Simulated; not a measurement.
# AlPt2: one candidate of a structure search, part 2 of 2

Aim: relax a trial structure of AlPt2 and see where it ends.

DFT PBE, scalar-relativistic, plane waves, PAW. Earlier steps stand in the parts before.

## 4. Full relaxation

The end of the coarse run is made exact in the group found at a tolerance of 0.06 Å and reduced to its primitive cell.

input.yaml

```yaml
crystal:
  lattice:
    - [0.0, 2.9104970802, 2.9104970802]
    - [2.9104970802, 0.0, 2.9104970802]
    - [2.9104970802, 2.9104970802, 0.0]
  atoms:
    - { symbol: Al, position: [0.0, 0.0, 0.0] }
    - { symbol: Pt, position: [0.25, 0.25, 0.25] }
    - { symbol: Pt, position: [0.75, 0.75, 0.75] }
basis:
  ecutwfc: 420
kpoints:
  mp_grid: { grid: [14, 14, 14] }
hamiltonian:
  xc: pbe
scf:
  occupations: { method: gaussian, width: 0.1 }
output:
  forces: true
  stress: true
  eigenvalues: true
relax:
  adjacent_minimum: "off"
  f_tol: 0.01
  max_steps: 80
  cell: { stress_tol: 0.05 }
```

Run with:

```
$ dft run input.yaml --threads 1 --pin off --max-ram 2560MiB --backend cpu --events-out ev --progress --plain --runs-dir out
```

Standard output:

```text
Warning: RAYON_NUM_THREADS=1 ignored (pool sized by the plan → 1); use --threads N
Engine: dft, aarch64-unknown-linux-gnu
Pseudopotentials: kind: paw
Pseudopotential: Al, paw, valence charge 3, recommended cutoff 420 eV (normal), Al.paw
Pseudopotential: Pt, paw, valence charge 18, recommended cutoff 420 eV (normal), Pt.paw
Functional definition: PBE
  parameter kappa = 0.804
  parameter beta = 0.06672455060314922
  exchange = pbe_x(kappa = kappa, mu = beta*pi^2/3)
  correlation = pbe_c(beta = beta)
Crystal: 3 atoms, lattice volume = 49.310 Å³
Basis set: ecut = 420 eV, 941 PW (Γ), exchange–correlation on 60×60×60 points (8 copies of the dense FFT grid, shifted against one another)
Bands: 24, of which v1, the nominal top of the filled ones, is band 20 counted from 1 (19 counted from 0)
Symmetry: 48 space group operations
Space group: Fm-3m (ITA 225), of the structure as read, at distance tolerance 3.7e-5 Å
k-points: 104 of 2744
Non-local potential: Al, projectors of the file, l = 0: 2, l = 1: 2, l = 2: 1
Non-local potential: Pt, projectors of the file, l = 0: 3, l = 1: 2, l = 2: 2, l = 3: 1
PAW form: soft (Blöchl's): semilocal exchange-correlation on the pseudo side does not see the compensation charge
PAW one-centre angular grid: Al, 110 points (default); XC on 64 Gauss nodes
PAW one-centre angular grid: Pt, 590 points (default); XC on 64 Gauss nodes
Initial density: superposition of atomic densities (neutral atoms: chi_scale 0, normalization atom), corrected by the library's trained network
Initial wavefunctions: pseudopotential atomic-orbital guess
Functional: x = pbe(κ = 0.804, μ = 0.2195149727645171), c = pbe(β = 0.06672455060314922)
SCF iter   1: F=—  HF=-25585.918624 eV  |F-HF|=—  |Δ(HF+E_count)|=         —  Δρ=2.50e-3  dr2=2.29e-3  ethr=1.77e-3  ⟨swp⟩=5.6  Hψ=10397  notcnv=0
preconditioner: auto → LDOS  [metal: Δε(μ)=0.020 eV  Ē_g=8.305 eV  σ=0.100 eV  W_gap=0.11  n_scr=14 (ndim 8)  ℏωp=25.4 eV  f_vac=0.010  D(μ)=1.03/eV (n_scr^D=8)  β→1.0]
SCF iter   2: F=—  HF=-25585.920088 eV  |F-HF|=—  |Δ(HF+E_count)|=   1.46e-3  Δρ=1.75e-3  dr2=1.66e-3  ethr=5.86e-6  ⟨swp⟩=2.9  Hψ=5714  notcnv=0
preconditioner: auto → Kerker (q_TF=auto, 2.624 Å⁻¹)  [metal: Δε(μ)=0.027 eV  Ē_g=8.316 eV  σ=0.100 eV  W_gap=0.15  n_scr=14 (ndim 8)  ℏωp=25.4 eV  f_vac=0.007  D(μ)=1.05/eV (n_scr^D=8)  β→0.5]
SCF iter   3: F=—  HF=-25585.919617 eV  |F-HF|=—  |Δ(HF+E_count)|=   4.70e-4  Δρ=4.80e-4  dr2=6.62e-5  ethr=4.25e-6  ⟨swp⟩=2.0  Hψ=3480  notcnv=0
SCF iter   4: F=—  HF=-25585.919690 eV  |F-HF|=—  |Δ(HF+E_count)|=   7.22e-5  Δρ=9.19e-5  dr2=4.33e-6  ethr=1.70e-7  ⟨swp⟩=2.0  Hψ=3466  notcnv=0
SCF iter   5: F=—  HF=-25585.919694 eV  |F-HF|=—  |Δ(HF+E_count)|=   4.25e-6  Δρ=3.00e-5  dr2=5.47e-7  ethr=1.11e-8  ⟨swp⟩=2.0  Hψ=3388  notcnv=0
SCF iter   6: F=-25585.919694 eV  HF=-25585.919694 eV  |F-HF|=1.07e-8  |Δ(HF+E_count)|=   3.74e-7  Δρ=7.68e-6  dr2=2.15e-8  ethr=2.56e-10  ⟨swp⟩=6.9  Hψ=10529  notcnv=0
SCF 1 converged in 6 iterations: F = -25585.919694 eV  dr2 = 2.15e-8
relax step   1: F+E_penalty+E_count = -25585.91969421 eV  Δ(F+E_penalty+E_count) = +0.000e0 eV  max|allowed force component| = 3.855e-18 eV/Å  Δτ_max = 0.0000 Å  P = +0.255 GPa  Ω = 49.310 Å³  (6 SCF iters, dr2 threshold 1.00e-7 eV, accepted)
Crystal: 3 atoms, lattice volume = 49.410 Å³
Initial density: handed on by an earlier stage of this run
Initial wavefunctions: those handed on with the density
iter 1 solved again at ethr=1.02e-7 eV; its pass at ethr=3.10e-3 eV (dr2=3.97e-5 eV) is discarded
SCF iter   1: F=—  HF=-25585.919715 eV  |F-HF|=—  |Δ(HF+E_count)|=         —  Δρ=2.86e-4  dr2=5.10e-5  ethr=1.02e-7  ⟨swp⟩=2.0  Hψ=12003  notcnv=0
preconditioner: auto → Kerker (q_TF=auto, 2.623 Å⁻¹)  [metal: Δε(μ)=0.027 eV  Ē_g=8.295 eV  σ=0.100 eV  W_gap=0.15  n_scr=14 (ndim 8)  ℏωp=25.3 eV  f_vac=0.007  D(μ)=1.05/eV (n_scr^D=8)]
SCF iter   2: F=—  HF=-25585.919708 eV  |F-HF|=—  |Δ(HF+E_count)|=   6.37e-6  Δρ=1.03e-4  dr2=5.33e-6  ethr=1.02e-7  ⟨swp⟩=2.3  Hψ=3388  notcnv=0
SCF iter   3: F=—  HF=-25585.919707 eV  |F-HF|=—  |Δ(HF+E_count)|=   1.01e-6  Δρ=4.26e-5  dr2=9.83e-7  ethr=1.37e-8  ⟨swp⟩=1.7  Hψ=3095  notcnv=0
SCF iter   4: F=-25585.919707 eV  HF=-25585.919707 eV  |F-HF|=2.22e-8  |Δ(HF+E_count)|=   2.16e-7  Δρ=8.29e-6  dr2=7.56e-8  ethr=4.18e-10  ⟨swp⟩=3.1  Hψ=10044  notcnv=0
SCF 2 converged in 4 iterations: F = -25585.919707 eV  dr2 = 7.56e-8
relax step   2: F+E_penalty+E_count = -25585.91970723 eV  Δ(F+E_penalty+E_count) = -1.302e-5 eV  max|allowed force component| = 4.664e-17 eV/Å  Δτ_max = 0.0000 Å  P = -0.091 GPa  Ω = 49.410 Å³  energy of the carried Pulay correction = -3.814e-5 eV  (4 SCF iters, dr2 threshold 1.63e-7 eV, accepted)
Crystal: 3 atoms, lattice volume = 49.384 Å³
iter 1 solved again at ethr=5.98e-9 eV; its pass at ethr=3.10e-3 eV (dr2=2.33e-6 eV) is discarded
SCF iter   1: F=—  HF=-25585.919720 eV  |F-HF|=—  |Δ(HF+E_count)|=         —  Δρ=7.37e-5  dr2=3.09e-6  ethr=5.98e-9  ⟨swp⟩=2.0  Hψ=12006  notcnv=0
preconditioner: auto → Kerker (q_TF=auto, 2.623 Å⁻¹)  [metal: Δε(μ)=0.027 eV  Ē_g=8.298 eV  σ=0.100 eV  W_gap=0.15  n_scr=14 (ndim 8)  ℏωp=25.3 eV  f_vac=0.007  D(μ)=1.05/eV (n_scr^D=8)]
SCF iter   2: F=—  HF=-25585.919725 eV  |F-HF|=—  |Δ(HF+E_count)|=   4.79e-6  Δρ=2.72e-5  dr2=2.85e-7  ethr=5.98e-9  ⟨swp⟩=2.2  Hψ=3387  notcnv=0
SCF iter   3: F=—  HF=-25585.919725 eV  |F-HF|=—  |Δ(HF+E_count)|=   5.02e-8  Δρ=1.02e-5  dr2=2.95e-8  ethr=7.30e-10  ⟨swp⟩=2.3  Hψ=3374  notcnv=0
SCF iter   4: F=-25585.919725 eV  HF=-25585.919725 eV  |F-HF|=1.93e-10  |Δ(HF+E_count)|=   1.87e-9  Δρ=1.24e-6  dr2=9.60e-10  ethr=5.31e-11  ⟨swp⟩=4.0  Hψ=8101  notcnv=0
SCF 3 converged in 4 iterations: F = -25585.919725 eV  dr2 = 9.60e-10
relax step   3: F+E_penalty+E_count = -25585.91972487 eV  Δ(F+E_penalty+E_count) = -1.764e-5 eV  max|allowed force component| = 4.819e-17 eV/Å  Δτ_max = 0.0000 Å  P = -0.001 GPa  Ω = 49.384 Å³  energy of the carried Pulay correction = -2.811e-5 eV  (4 SCF iters, dr2 threshold 2.07e-8 eV, accepted)
Initial wavefunctions: pseudopotential atomic-orbital guess (no wavefunctions were taken with the density)
iter 1 solved again at ethr=9.89e-8 eV; its pass at ethr=3.10e-3 eV (dr2=3.86e-5 eV) is discarded
SCF iter   1: F=—  HF=-25585.919748 eV  |F-HF|=—  |Δ(HF+E_count)|=         —  Δρ=3.89e-6  dr2=1.34e-9  ethr=9.89e-8  ⟨swp⟩=3.8  Hψ=17210  notcnv=0
eigensolver tolerance schedule: the retry pair's looser diagonalisation over-reported the residual by 28769.37 of it (diagonalisation noise at 11.23 of the residual, at the tolerance the schedule requests for it); recorded, not acted on — ethr = c·dr2/N_el stays at c = 1.0e-1
SCF iter   2: F=—  HF=-25585.919753 eV  |F-HF|=—  |Δ(HF+E_count)|=   5.34e-6  Δρ=2.32e-6  dr2=1.41e-9  ethr=3.44e-12  ⟨swp⟩=3.9  Hψ=6672  notcnv=0
SCF iter   3: F=—  HF=-25585.919753 eV  |F-HF|=—  |Δ(HF+E_count)|=    0.00e0  Δρ=9.16e-7  dr2=2.28e-10  ethr=3.44e-12  ⟨swp⟩=2.4  Hψ=3697  notcnv=0
SCF iter   4: F=—  HF=-25585.919753 eV  |F-HF|=—  |Δ(HF+E_count)|=  2.55e-11  Δρ=2.76e-7  dr2=6.54e-11  ethr=1.00e-12  ⟨swp⟩=1.7  Hψ=2718  notcnv=0
SCF iter   5: F=-25585.919753 eV  HF=-25585.919753 eV  |F-HF|=0.00e0  |Δ(HF+E_count)|=  1.46e-11  Δρ=1.14e-7  dr2=1.02e-11  ethr=1.00e-12  ⟨swp⟩=5.5  Hψ=10186  notcnv=0
SCF 4 converged in 5 iterations: F = -25585.919753 eV  dr2 = 1.02e-11
relax step   4: F+E_penalty+E_count = -25585.91975337 eV  Δ(F+E_penalty+E_count) = -2.850e-5 eV  max|allowed force component| = 4.819e-17 eV/Å  Δτ_max = 0.0000 Å  P = -0.001 GPa  Ω = 49.384 Å³  stress off target by 6.53e-4 GPa  SCF on the basis re-selected at this cell (its energy is not comparable with the rows above)  (5 SCF iters)
basis re-selected at this cell: Δ(F+E_penalty+E_count) = -2.850e-5 eV, ΔP = -0.000 GPa vs the last step (what re-selecting the basis moved, of the pressure what is left beyond the Pulay correction that the steps carried, after the strain that the cell walked since its last selection, with what the two solves' SCF thresholds leave and, on support functions, any second-order correction that the steps lacked; it is no measure of the basis error at this ecutwfc). This SCF's stress stands 6.53e-4 GPa from its target on what of the cell is left free (relax.cell.stress_tol is 5.00e-2 GPa) and its largest allowed force component is 4.82e-17 eV/Å (relax.f_tol is 1.00e-2 eV/Å): within both
SCF converged after 5 iterations
Free energy (F): -25585.919753 eV
Harris-Foulkes:  -25585.919753 eV  (|F-HF|=0.00e0)
Internal energy: -25585.914508 eV  (E = F + TS)
E sigma→0 (E₀):  -25585.917131 eV
Entropy (-TS):   -0.005245 eV (-1.748 meV/atom)
Fermi energy:    15.955181 eV
--- Per-component energies (eV) ---
  E_band       = -477.679354
  E_kinetic    = 1302.707209
  E_local      = -4120.793090  (includes V_loc(G=0)·N_el)
  E_nonlocal   = 409.167583
  E_hartree    = 1575.065478
  E_xc         = -565.033709
  E_vxc        = -636.788180  (∫ρ·V_xc dr)
  E_paw        = -19376.002810  (= ΣΔE_a)
  E_vpaw       = -582.104363  (= ΣTr[D̂ρ^β])
  E_aug_tail   = 0.000395  (compensation charges beyond the density's cutoff)
  E_ewald      = -4811.025564
  E_smearing   = -0.005245  (= −TS)
  E_closure    = -0.000000  (closes the sum)
  Σ components = -25585.919753   (vs F -25585.919753, Δ=0.00e0)
--- Forces (eV/Å), atoms counted from 1 ---
  atom   1  Al     0.00000000    -0.00000000     0.00000000
  atom   2  Pt     0.00000000    -0.00000000    -0.00000000
  atom   3  Pt    -0.00000000     0.00000000     0.00000000
  max |Σ_I F_I| component: 1.16e-17 eV/Å
--- Stress (GPa, compression-positive) ---
       -0.000653       0.000000       0.000000
        0.000000      -0.000653       0.000000
        0.000000       0.000000      -0.000653
  P = ⅓ Tr σ = -0.0007 GPa (-0.007 kbar)
--- Band table (eV; the first three rows and the last of 104) ---
  k-point 0: bands = ["-82.1405", "-82.1244", "-36.4328", "-36.4328", "-36.4328", "-36.3125", "-36.3125", "-36.3125", "6.3313", "10.8146", "10.8146", "10.8146", "10.9869", "10.9869", "14.7263", "14.7263", "14.7263", "16.1214", "16.1214", "21.0518", "21.0518", "21.0518", "22.2507", "23.7484"]
  k-point 1: bands = ["-82.1403", "-82.1246", "-36.4314", "-36.4313", "-36.4313", "-36.3142", "-36.3141", "-36.3141", "6.4090", "10.8135", "10.8437", "10.8437", "11.0366", "11.0366", "14.6737", "14.6839", "14.6839", "15.9811", "15.9811", "20.3103", "21.1646", "21.1646", "22.3010", "23.7418"]
  k-point 2: bands = ["-82.1397", "-82.1252", "-36.4274", "-36.4270", "-36.4270", "-36.3192", "-36.3186", "-36.3186", "6.6392", "10.8125", "10.9336", "10.9336", "11.1803", "11.1803", "14.5221", "14.5563", "14.5563", "15.6123", "15.6123", "18.8824", "21.4362", "21.4362", "22.4285", "23.7249"]
  k-point 103: bands = ["-82.1330", "-82.1318", "-36.4562", "-36.4525", "-36.3903", "-36.3578", "-36.2962", "-36.2934", "9.5253", "10.3538", "10.7862", "11.7833", "12.1864", "12.7291", "13.4322", "13.5228", "13.9405", "14.4076", "14.7015", "15.5739", "17.0961", "17.0969", "23.2763", "24.9172"]
--- Relaxed structure (3 steps of the walk, 3 accepted, 1 SCFs on fresh bases) ---
  F+E_penalty+E_count = -25585.91975337 eV   max|allowed force component| = 4.819e-17 eV/Å   (the final SCF, on the basis selected at the relaxed cell)
  cell:  # Å, volume = 49.3837 Å³
    - [4.776911280839616e-34, 2.911954002246582, 2.911954002246582]
    - [2.911954002246582, 2.9298389189149645e-34, 2.911954002246582]
    - [2.911954002246582, 2.911954002246582, -1.9107645123358462e-35]
  atoms:
    - { symbol: Al, position: [3.805456143475447e-35, -6.935982329428833e-35, -1.9328845166482835e-35] }
    - { symbol: Pt, position: [0.25, 0.25, 0.25] }
    - { symbol: Pt, position: [0.7500000000000001, 0.7500000000000001, 0.7500000000000001] }
```

Wall time 17 s (1 thread of Arm Neoverse V2, shared host); peak memory 0.39 GiB.

Step by step:

```
step  E - E(step 1) (eV/cell)  largest force component (eV/Å)  pressure (GPa)  volume (Å³)
   1                   0.0000                          0.0000            0.26        49.31
   2                   0.0000                          0.0000           -0.09        49.41
   3                   0.0000                          0.0000            0.00        49.38
   4                  -0.0001                          0.0000            0.00        49.38
```

Step 1 is the start. Step 4 repeats the geometry before it on a plane-wave basis chosen anew for that cell, so its energy need not be comparable with the rows above.

Lengths and angles in the start's conventional setting:

|  | before | after | change |
| --- | --- | --- | --- |
| a (Å) | 5.821 | 5.824 | +0.1 % |
| b (Å) | 5.821 | 5.824 | +0.1 % |
| c (Å) | 5.821 | 5.824 | +0.1 % |
| volume (Å³/atom) | 16.44 | 16.46 | +0.2 % |
| shortest distance (Å) | 2.521 | 2.522 | +0.1 % |
| space group (0.01 Å) | Fm-3m | Fm-3m | same |

The run keeps the 48 symmetry operations of the start, so it could not have lowered the symmetry.

## 5. Summary of results

What follows sums up all 2 parts. Changes of volume or cell count from the first structure of part 1.

| quantity | value |
| --- | --- |
| symmetry at the end (tolerance 0.05 Å) | space group Fm-3m (No. 225) |
| conventional cell | a = 5.824 Å, b = 5.824 Å, c = 5.824 Å, α = 90.00°, β = 90.00°, γ = 90.00° |
| volume | 16.46 Å³/atom |
| energy over the elements | -0.79 eV/atom |
| gap on the mesh | none (metal) |

The space group Fm-3m (No. 225) is kept, and the volume per atom shrinks by 10.7 % from the first guess. A negative formation energy is needed for stability but isn't enough; other structures and compounds were not set against it here. No finished test with a distortion of lower symmetry is shown, so the end may be a saddle point. The runs treat Pt without spin-orbit coupling.
